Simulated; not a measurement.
# Zr3TiO8: further runs on a relaxed guess, part 2 of 2

Aim: for this structure of Zr3TiO8, locate the band edges and the effective masses and see how the gap depends on the level of theory.

DFT PBE, scalar-relativistic, plane waves, PAW. The steps go on from the part before.

## Step 4: The same geometry with PBEsol

File input.yaml:

```yaml
crystal:
  lattice:
    - [3.4141521, -3.4227451, 0.0]
    - [3.4141521, 3.4227451, 0.0]
    - [0.0, 0.0, 6.3906483]
  atoms:
    - { symbol: Zr, position: [0.5, 0.5, 0.5] }
    - { symbol: Zr, position: [0.0, 0.0, 0.245096] }
    - { symbol: Zr, position: [0.0, 0.0, 0.754904] }
    - { symbol: Ti, position: [0.5, 0.5, 0.0] }
    - { symbol: O, position: [0.310388, 0.689612, 0.236578] }
    - { symbol: O, position: [0.310388, 0.689612, 0.763422] }
    - { symbol: O, position: [0.795564, 0.795564, 0.0] }
    - { symbol: O, position: [0.805912, 0.805912, 0.5] }
    - { symbol: O, position: [0.204436, 0.204436, 0.0] }
    - { symbol: O, position: [0.194088, 0.194088, 0.5] }
    - { symbol: O, position: [0.689612, 0.310388, 0.236578] }
    - { symbol: O, position: [0.689612, 0.310388, 0.763422] }
basis:
  ecutwfc: 420
kpoints:
  mp_grid: { grid: [6, 6, 4] }
  band_path:
    path:
      - [[0.0, 0.0, 0.0], [-0.5, 0.5, 0.0], [-0.4987463, 0.5012537, 0.0]]
      - [[0.4987463, 0.4987463, 0.0], [0.0, 0.0, 0.0], [0.0, 0.0, 0.5], [0.4987463, 0.4987463, 0.5]]
      - [[-0.4987463, 0.5012537, 0.5], [-0.5, 0.5, 0.5], [-0.5, 0.5, 0.0]]
      - [[0.0, 0.0, 0.0], [0.0, 0.5, 0.0], [0.0, 0.5, 0.5], [0.0, 0.0, 0.5], [-0.5, 0.5, 0.5]]
    npoints: 10
hamiltonian:
  xc: pbesol
scf:
  occupations: { method: gaussian, width: 0.02 }
  n_extra_bands: 30
output:
  forces: true
  stress: true
  eigenvalues: true
  populations: true
  dos: { projected: true, de: 0.02, nscf_kmesh: { grid: [9, 9, 6] } }
  bader: false
  write_density: true
  write_potential: true
  elf: true
  volumetric_format: npy
```

The run is started by

```sh
$ dft run input.yaml --threads 4 --pin off --max-ram 8192MiB --backend cpu --events-out ev --progress --plain --runs-dir out
```

What it wrote:

```text
Warning: RAYON_NUM_THREADS=4 ignored (pool sized by the plan → 4); use --threads N
scf.n_extra_bands = 30 over 48 filled bands (N_el = 96.0): the run solves 78 bands
Engine: dft, x86_64-unknown-linux-gnu
Pseudopotentials: kind: paw
Pseudopotential: Zr, paw, valence charge 12, recommended cutoff 420 eV (normal), Zr.paw
Pseudopotential: Ti, paw, valence charge 12, recommended cutoff 420 eV (normal), Ti.paw
Pseudopotential: O, paw, valence charge 6, recommended cutoff 420 eV (normal), O.paw
Functional definition: PBEsol
  exchange = pbesol_x
  correlation = pbesol_c
Crystal: 12 atoms, lattice volume = 149.359 Å³
Basis set: ecut = 420 eV, 2905 PW (Γ), exchange–correlation on 72×72×90 points (8 copies of the dense FFT grid, shifted against one another)
Bands: 78, of which v1, the nominal top of the filled ones, is band 48 counted from 1 (47 counted from 0)
Symmetry: 8 space group operations
Space group: Cmmm (ITA 65), of the structure as read, at distance tolerance 5.3e-5 Å
k-points: 39 of 144
Non-local potential: Zr, projectors of the file, l = 0: 3, l = 1: 2, l = 2: 2, l = 3: 2
Non-local potential: Ti, projectors of the file, l = 0: 3, l = 1: 2, l = 2: 3, l = 3: 1
Non-local potential: O, projectors of the file, l = 0: 2, l = 1: 2, l = 2: 1
PAW form: soft (Blöchl's): semilocal exchange-correlation on the pseudo side does not see the compensation charge
PAW frozen core: Zr, regenerated for the run's functional, and the local potential with it (the file was generated under x = pbe(κ = 0.804, μ = 0.2195149727645171), c = pbe(β = 0.06672455060314922))
PAW frozen core: Ti, regenerated for the run's functional, and the local potential with it (the file was generated under x = pbe(κ = 0.804, μ = 0.2195149727645171), c = pbe(β = 0.06672455060314922))
PAW frozen core: O, regenerated for the run's functional, and the local potential with it (the file was generated under x = pbe(κ = 0.804, μ = 0.2195149727645171), c = pbe(β = 0.06672455060314922))
PAW one-centre angular grid: Zr, 590 points (default); XC on 64 Gauss nodes
PAW one-centre angular grid: Ti, 590 points (default); XC on 64 Gauss nodes
PAW one-centre angular grid: O, 110 points (default); XC on 64 Gauss nodes
Initial density: superposition of atomic densities (neutral atoms: chi_scale 0, normalization atom), corrected by the library's trained network
Initial wavefunctions: pseudopotential atomic-orbital guess
Functional: x = pbesol(κ = 0.804, μ = 0.12345679012345678), c = pbesol(β = 0.046)
SCF iter   1: F=—  HF=-19366.183236 eV  |F-HF|=—  |Δ(HF+E_count)|=         —  Δρ=1.60e-2  dr2=3.15e-1  ethr=1.77e-3  ⟨swp⟩=5.1  Hψ=11553  notcnv=0  defer=425
preconditioner: auto → Resta (q_TF=auto, 2.535 Å⁻¹)  ε∞=3.3  [insulator: Δε(μ)=2.366 eV  Ē_g=18.103 eV  σ=0.020 eV  W_gap=1.00  n_scr=36 (ndim 8)  ℏωp=27.5 eV  f_vac=0.027  D(μ)=0.00/eV (n_scr^D=0)  ε∞_Penn≈3.3]
SCF iter   2: F=—  HF=-19366.121993 eV  |F-HF|=—  |Δ(HF+E_count)|=   6.12e-2  Δρ=6.76e-3  dr2=6.52e-2  ethr=3.29e-4  ⟨swp⟩=2.1  Hψ=4431  notcnv=0  defer=949
SCF iter   3: F=—  HF=-19366.109808 eV  |F-HF|=—  |Δ(HF+E_count)|=   1.22e-2  Δρ=1.75e-3  dr2=4.85e-3  ethr=6.79e-5  ⟨swp⟩=2.0  Hψ=3250  notcnv=0  defer=949
SCF iter   4: F=—  HF=-19366.109155 eV  |F-HF|=—  |Δ(HF+E_count)|=   6.53e-4  Δρ=8.66e-4  dr2=9.64e-4  ethr=5.06e-6  ⟨swp⟩=2.0  Hψ=3155  notcnv=0  defer=949
SCF iter   5: F=—  HF=-19366.109121 eV  |F-HF|=—  |Δ(HF+E_count)|=   3.37e-5  Δρ=2.85e-4  dr2=9.38e-5  ethr=1.00e-6  ⟨swp⟩=3.0  Hψ=4079  notcnv=0  defer=949
SCF iter   6: F=—  HF=-19366.109143 eV  |F-HF|=—  |Δ(HF+E_count)|=   2.22e-5  Δρ=1.23e-4  dr2=1.70e-5  ethr=9.77e-8  ⟨swp⟩=2.1  Hψ=3785  notcnv=0  defer=949
SCF iter   7: F=—  HF=-19366.109149 eV  |F-HF|=—  |Δ(HF+E_count)|=   5.65e-6  Δρ=2.78e-5  dr2=9.92e-7  ethr=1.77e-8  ⟨swp⟩=2.0  Hψ=3079  notcnv=0  defer=949
SCF iter   8: F=—  HF=-19366.109150 eV  |F-HF|=—  |Δ(HF+E_count)|=   1.10e-6  Δρ=2.31e-5  dr2=7.33e-7  ethr=1.03e-9  ⟨swp⟩=2.0  Hψ=3336  notcnv=0  defer=949
SCF iter   9: F=-19366.109150 eV  HF=-19366.109150 eV  |F-HF|=1.41e-8  |Δ(HF+E_count)|=   3.23e-8  Δρ=3.76e-6  dr2=2.22e-8  ethr=1.04e-10  ⟨swp⟩=11.7  Hψ=21442  notcnv=0
SCF 1 converged in 9 iterations: F = -19366.109150 eV  dr2 = 2.22e-8
NSCF: frozen V_eff on 114 k-points
NSCF: frozen V_eff on 100 k-points
SCF converged after 9 iterations
Free energy (F): -19366.109150 eV
Harris-Foulkes:  -19366.109150 eV  (|F-HF|=1.41e-8)
Internal energy: -19366.109150 eV  (E = F + TS)
E sigma→0 (E₀):  -19366.109150 eV
Fermi energy:    10.003967 eV
--- Per-component energies (eV) ---
  E_band       = -604.075730
  E_kinetic    = 2668.369921
  E_local      = -5799.969536  (includes V_loc(G=0)·N_el)
  E_nonlocal   = 619.922840
  E_hartree    = 2020.705228
  E_xc         = -1164.362619
  E_vxc        = -1444.780914  (∫ρ·V_xc dr)
  E_paw        = -10933.391139  (= ΣΔE_a)
  E_vpaw       = -689.052554  (= ΣTr[D̂ρ^β])
  E_aug_tail   = 0.019958  (compensation charges beyond the density's cutoff)
  E_ewald      = -6778.322654
  E_core_change = 0.918849  (= ΣΔE_core)
  E_smearing   = -0.000000  (= −TS)
  E_closure    = -0.000000  (closes the sum)
  Σ components = -19366.109150   (vs F -19366.109150, Δ=0.00e0)
--- Forces (eV/Å), atoms counted from 1 ---
  atom   1  Zr     0.00000000     0.00000000     0.00000000
  atom   2  Zr     0.00000000     0.00000000    -0.00039235
  atom   3  Zr     0.00000000     0.00000000     0.00039235
  atom   4  Ti    -0.00000000     0.00000000     0.00000000
  atom   5  O     -0.00000000    -0.06607661    -0.01672011
  atom   6  O     -0.00000000    -0.06607661     0.01672011
  atom   7  O      0.05643778     0.00000000     0.00000000
  atom   8  O      0.04916490     0.00000000     0.00000000
  atom   9  O     -0.05643778     0.00000000     0.00000000
  atom  10  O     -0.04916490     0.00000000     0.00000000
  atom  11  O      0.00000000     0.06607661    -0.01672011
  atom  12  O      0.00000000     0.06607661     0.01672011
  max |Σ_I F_I| component: 2.52e-17 eV/Å
--- Stress (GPa, compression-positive) ---
       -5.541323       0.000000       0.000000
        0.000000      -5.453239       0.000000
        0.000000       0.000000      -6.549566
  P = ⅓ Tr σ = -5.8480 GPa (-58.480 kbar)
--- Band table (eV; the first three rows and the last of 39) ---
  k-point 0: bands = ["-47.8573", "-38.9772", "-38.8804", "-38.8174", "-24.2391", "-24.1687", "-24.1591", "-17.6896", "-17.3755", "-17.2778", "-17.2407", "-17.0453", "-17.0086", "-16.9716", "-16.9247", "-16.7483", "-8.5758", "-7.9811", "-7.7097", "-7.4085", "-7.3214", "-7.0873", "-6.8106", "-6.7717", "3.5924", "3.7432", "4.3927", "4.7047", "4.9122", "5.1179", "5.1919", "5.5176", "5.5472", "5.6774", "5.7035", "6.1499", "6.4913", "6.7127", "6.7779", "6.8483", "6.9838", "7.1558", "7.4692", "7.9314", "7.9674", "8.1811", "8.2603", "8.7434", "11.3166", "11.5802", "11.6870", "11.9291", "12.6983", "13.1110", "13.1787", "13.4378", "13.7062", "13.8284", "14.1030", "14.1331", "14.8888", "15.1216", "15.1967", "16.5097", "17.0870", "17.6889", "17.7134", "18.2584", "18.6754", "18.7025", "19.4097", "20.0772", "20.3936", "22.3860", "23.0562", "23.1579", "23.5490", "23.5527"]
  k-point 1: bands = ["-47.8573", "-38.9770", "-38.8719", "-38.8263", "-24.2371", "-24.1687", "-24.1591", "-17.5659", "-17.3519", "-17.2738", "-17.2499", "-17.0608", "-17.0305", "-16.9546", "-16.9369", "-16.8997", "-8.3968", "-7.8610", "-7.5758", "-7.5214", "-7.3325", "-7.1653", "-6.9130", "-6.8906", "3.8305", "3.9136", "4.5480", "4.6811", "4.9754", "5.0374", "5.1776", "5.3992", "5.4057", "5.4186", "5.7116", "5.9055", "6.5927", "6.7687", "6.8843", "7.0454", "7.1461", "7.4704", "7.5066", "7.5181", "7.8346", "7.9536", "8.1090", "8.6537", "11.4712", "11.4895", "11.7683", "12.1004", "12.7672", "12.9355", "13.0671", "13.5971", "13.6003", "13.7583", "13.8273", "14.3890", "14.9664", "15.0282", "15.5418", "16.6504", "16.9844", "17.4117", "17.4471", "18.0734", "18.4062", "19.4050", "19.4549", "20.1776", "21.4253", "22.4646", "22.5702", "22.7548", "22.9759", "23.6348"]
  k-point 2: bands = ["-47.8573", "-38.9769", "-38.8559", "-38.8427", "-24.2351", "-24.1686", "-24.1591", "-17.3235", "-17.2968", "-17.2696", "-17.2458", "-17.2093", "-17.0829", "-17.0460", "-16.9471", "-16.9443", "-8.0180", "-7.9142", "-7.6818", "-7.3098", "-7.2529", "-7.2432", "-7.2046", "-7.0226", "4.2251", "4.3878", "4.3953", "4.6078", "4.8617", "4.9826", "5.0218", "5.1773", "5.3174", "5.3188", "5.8259", "6.0769", "6.4726", "6.6212", "7.0116", "7.2033", "7.2734", "7.2907", "7.4576", "7.6981", "7.7484", "7.7779", "8.0715", "8.4268", "11.4022", "11.5711", "11.8569", "12.3182", "12.8028", "12.8362", "13.0851", "13.3374", "13.4866", "13.4969", "14.2049", "14.5413", "14.7060", "15.1467", "16.1159", "16.7035", "16.7312", "17.1570", "17.2646", "18.0126", "18.1104", "19.1630", "20.5324", "21.2764", "21.6535", "21.6635", "22.4744", "22.6766", "22.6906", "23.1494"]
  k-point 38: bands = ["-47.8573", "-38.9754", "-38.8556", "-38.8437", "-24.2348", "-24.1696", "-24.1603", "-17.3485", "-17.2939", "-17.2824", "-17.2558", "-17.2073", "-17.0896", "-17.0552", "-16.9369", "-16.9343", "-7.8028", "-7.7542", "-7.6945", "-7.3887", "-7.3271", "-7.2975", "-7.2647", "-7.0758", "4.2890", "4.3217", "4.3747", "4.5282", "4.6100", "4.6482", "4.8248", "4.8839", "6.2281", "6.2990", "6.3303", "6.5083", "6.7365", "6.9963", "7.0362", "7.0478", "7.1119", "7.2661", "7.3341", "7.3503", "7.3883", "7.7247", "7.8079", "7.8383", "11.5715", "11.6677", "11.9242", "12.4132", "12.9915", "13.1635", "13.2273", "13.4487", "13.4816", "13.4880", "13.7292", "13.7648", "14.8786", "14.9462", "16.8396", "16.8729", "17.2117", "17.2591", "17.6342", "17.6371", "18.5988", "18.9525", "19.5682", "19.9052", "20.6821", "21.0292", "21.3417", "21.9374", "22.1711", "22.4405"]
--- Löwdin populations: 12 sites ---
  site symbol       q [e]
     0     Zr     10.5478
     1     Zr     10.5621
     2     Zr     10.5621
     3     Ti     10.6113
     4      O      6.6689
     5      O      6.6689
     6      O      6.6541
     7      O      6.6653
     8      O      6.6541
     9      O      6.6653
    10      O      6.6689
    11      O      6.6689
  spilling = 0.004192 (of n_electrons = 96.000000)
```

It took 30 s on 4 threads of Intel Xeon Platinum 8488C (Sapphire Rapids), shared host; peak memory 1.1 GiB.

By site:

```csv
atom,Löwdin electrons
Zr1,10.55
Zr2,10.56
Zr3,10.56
Ti4,10.61
O5,6.67
O6,6.67
O7,6.65
O8,6.67
O9,6.65
O10,6.67
O11,6.67
O12,6.67
```

The Löwdin counts miss 0.40 of the 96 electrons, which the atomic orbitals do not span, so they are no charges.

bands.tsv at the labelled points (eV, zero at the valence-band top; the bands nearest the gap):

```tsv
point	band 45	band 46	band 47	band 48	band 49	band 50	band 51	band 52
Γ	-0.78	-0.56	-0.48	0.00	2.57	2.84	2.94	3.19
Y	-0.96	-0.90	-0.57	-0.47	2.52	2.85	2.96	3.12
C0	-0.96	-0.90	-0.57	-0.47	2.52	2.85	2.96	3.12
Σ0	-0.96	-0.90	-0.57	-0.47	2.52	2.85	2.96	3.12
Γ	-0.78	-0.56	-0.48	0.00	2.57	2.84	2.94	3.19
Z	-0.99	-0.97	-0.67	-0.32	2.66	2.83	3.11	3.58
A0	-1.36	-1.02	-0.94	-0.91	2.83	2.92	3.18	3.67
E0	-1.36	-1.02	-0.94	-0.91	2.83	2.92	3.18	3.67
T	-1.36	-1.02	-0.94	-0.91	2.83	2.92	3.18	3.67
Y	-0.96	-0.90	-0.57	-0.47	2.52	2.85	2.96	3.12
Γ	-0.78	-0.56	-0.48	0.00	2.57	2.84	2.94	3.19
S	-1.05	-0.92	-0.68	-0.61	2.52	2.74	2.86	3.95
R	-0.84	-0.80	-0.63	-0.62	2.87	2.87	3.15	4.03
Z	-0.99	-0.97	-0.67	-0.32	2.66	2.83	3.11	3.58
T	-1.36	-1.02	-0.94	-0.91	2.83	2.92	3.18	3.67
```

Highest filled and lowest empty level along the path:

```
distance (1/Å)  highest filled (eV)  lowest empty (eV)
          0.00                 0.00               2.57
          0.37                -0.26               2.77
          0.73                -0.54               2.63
          0.92                -0.47               2.52
          0.92                -0.47               2.52
          0.92                -0.47               2.52
          1.20                -0.56               2.57
          1.56                -0.14               2.58
          1.89                 0.00               2.58
          2.08                -0.09               2.73
          2.28                -0.29               2.66
          2.60                -0.34               2.63
          2.97                -0.76               2.83
          3.25                -0.91               2.83
          3.25                -0.91               2.83
          3.25                -0.91               2.83
          3.35                -0.84               2.80
          3.54                -0.58               2.64
          3.74                -0.47               2.52
          3.94                -0.08               2.64
          4.20                -0.38               2.65
          4.44                -0.60               2.53
          4.64                -0.55               2.69
          4.83                -0.61               2.86
          5.08                -0.47               2.79
          5.34                -0.33               2.67
          5.62                -0.32               2.67
          5.99                -0.53               2.80
          6.36                -0.92               2.86
```

States per cell in windows of 1 eV, from dos.tsv and pdos.tsv (zero at the valence-band top):

```
from  to  total  Zr 4d  Ti 3d   O 2p
  -5  -4   7.04   1.52   0.37   4.75
  -4  -3  12.08   2.02   0.86   8.72
  -3  -2   8.91   0.80   0.37   7.28
  -2  -1  13.48   0.83   0.33  11.90
  -1   0   6.32   0.17   0.05   5.99
   0   1   0.00   0.00   0.00   0.00
   1   2   0.00   0.00   0.00   0.00
   2   3   5.09   0.62   3.80   0.57
   3   4   3.06   1.52   1.04   0.38
   4   5   9.02   6.83   0.64   1.22
   5   6   9.34   5.38   1.51   1.85
   6   7   1.62   0.53   0.47   0.38
   7   8   2.89   1.27   0.03   0.28
```

A further 48 or so states lie below the table's range.

The maps below are laid out on this run's own conventional cell (a, b, c = 6.828, 6.845, 6.391 Å).

Density in a lattice plane of the grid's cell (edges 6.83 and 6.39 Å, at 0.000 of the third edge), which holds Zr and Ti and O.

Ten even steps from ' ' (0.06 e/Å³) to '@' (9.80 e/Å³):
```
      ..--++--..    ::++##++::    ..--++--..    
..      ....          ..::..          ....      
----..                                      ..--
------..                                  ..----
--==::                                      ::==
--::..                                      ..::
        ....          ..::..          ....      
      ::====::..    ::--==--::    ..::====::    
    ..--**##==..  ..----::----..  ..==##**--..  
      ::====::..    ::--==--::    ..::====::    
        ....          ..::..          ....      
--::..                                      ..::
--==::                                      ::==
------..                                  ..----
----..                                      ..--
..      ....          ..::..          ....      
      ..--++--..    ::++##++::    ..--++--..    
      ::**##++::    ==%%@@%%==    ::++##**::    
```
Columns run along the first of these edges and rows up along the second, over one cell in 24 and 18 even steps from the bottom left corner. Atoms in the plane (fractional): Zr at (0.50, 0.50), Zr at (0.00, 0.25), Zr at (0.00, 0.75), Ti at (0.50, 0.00), O at (0.80, 0.00), O at (0.81, 0.50), O at (0.20, 0.00), O at (0.19, 0.50).

ELF in the same plane.

Ten even steps from '0' (0.00) to '9' (0.82):
```
015998995266566259989951
653589973024542037998535
998335531000000013553389
169610000011111000001696
269610000000100000001696
997335520001210002553379
433589962158885126998533
027988993498689439988972
149943894694049649834994
027988993498689439988972
433589962158885126998533
997335520001210002553379
269610000000100000001696
169610000011111000001696
998335531000000013553389
653589973024542037998535
015998995266566259989951
138962795373037359726983
```
Columns run along the first of these edges and rows up along the second, over one cell in 24 and 18 even steps from the bottom left corner. Atoms in the plane (fractional): Zr at (0.50, 0.50), Zr at (0.00, 0.25), Zr at (0.00, 0.75), Ti at (0.50, 0.00), O at (0.80, 0.00), O at (0.81, 0.50), O at (0.20, 0.00), O at (0.19, 0.50).

Both are smooth fields of the valence electrons: close to the nuclei they are not physical.

Outside the cores ELF peaks at 0.83 in the shell around O, 0.6 Å from O.

## Step 5: A further run, with the input changed

File input.yaml:

```yaml
crystal:
  lattice:
    - [3.4141521, -3.4227451, 0.0]
    - [3.4141521, 3.4227451, 0.0]
    - [0.0, 0.0, 6.3906483]
  atoms:
    - { symbol: Zr, position: [0.5, 0.5, 0.5] }
    - { symbol: Zr, position: [0.0, 0.0, 0.245096] }
    - { symbol: Zr, position: [0.0, 0.0, 0.754904] }
    - { symbol: Ti, position: [0.5, 0.5, 0.0] }
    - { symbol: O, position: [0.310388, 0.689612, 0.236578] }
    - { symbol: O, position: [0.310388, 0.689612, 0.763422] }
    - { symbol: O, position: [0.795564, 0.795564, 0.0] }
    - { symbol: O, position: [0.805912, 0.805912, 0.5] }
    - { symbol: O, position: [0.204436, 0.204436, 0.0] }
    - { symbol: O, position: [0.194088, 0.194088, 0.5] }
    - { symbol: O, position: [0.689612, 0.310388, 0.236578] }
    - { symbol: O, position: [0.689612, 0.310388, 0.763422] }
basis:
  ecutwfc: 30
kpoints:
  mp_grid: { grid: [6, 6, 4] }
hamiltonian:
  xc: pbesol
scf:
  occupations: { method: gaussian, width: 0.02 }
  max_iter: 75
output:
  forces: true
  eigenvalues: true
  stress: true
```

The run is started by

```sh
$ dft run input.yaml --threads 4 --pin off --max-ram 8192MiB --backend cpu --events-out ev --progress --plain --runs-dir out
```

What it wrote:

```text
Error: inconsistent input (basis.ecutwfc, kpoints, scf.occupations.method): the automatic band count, capped at the 48 plane waves of the smallest per-k basis (k-point 36, counted from 0 among those solved), leaves no empty band above the 48 bands per channel that the deck's 96 electrons occupy, and the occupations search for the Fermi level (a smearing at a finite width, or tetrahedra): a level found among occupied bands alone can fill a metal as an insulator; raise basis.ecutwfc until the smallest per-k basis, which caps the automatic band count, holds at least 49 plane waves (see scf.n_extra_bands in the input reference)
```

Run time: 0.12 s. Hardware: 4 threads of Intel Xeon Platinum 8488C (Sapphire Rapids), shared host; peak memory 0.11 GiB.

## Step 6: Why it ended so

Nothing was computed: the input was turned down at the start. Its message: «inconsistent input (basis.ecutwfc, kpoints, scf.occupations.method): the automatic band count, capped at the 48 plane waves of the smallest per-k basis (k-point 36, counted from 0 among those solved) ...»

Look at the input: basis.ecutwfc is 30. The cutoff lies far under what these potentials need.

What to do: set basis.ecutwfc to 420.

## Step 7: The levels side by side

```csv
level,gap (eV),pressure (GPa),CPU time,against the first
PBE,2.55,0.0,1.9 min,× 1
PBEsol,2.52,-5.8,1.9 min,× 1
```

All at the geometry relaxed with the first.

## Step 8: Results

What follows sums up all 2 parts.

```
                                     quantity                                         value
                            gap over the zone                             2.55 eV, indirect
valence top, conduction bottom (fractional k)  (0.000, 0.000, 0.000), (0.500, 0.500, 0.000)
                                  hole masses  1.90 to 2.84 m0 along the directions sampled
                              electron masses  0.94 to 2.67 m0 along the directions sampled
                                 gap (PBEsol)                 2.52 eV, indirect on the path
```

In words: The curvatures give 0.94 to 2.67 m0 for electrons and 1.90 to 2.84 m0 for holes. These cover the sampled directions only. The gap runs from 2.52 eV with PBEsol to 2.55 eV with PBE. At this fixed cell PBEsol gives -5.8 GPa, so it would relax to a smaller volume.
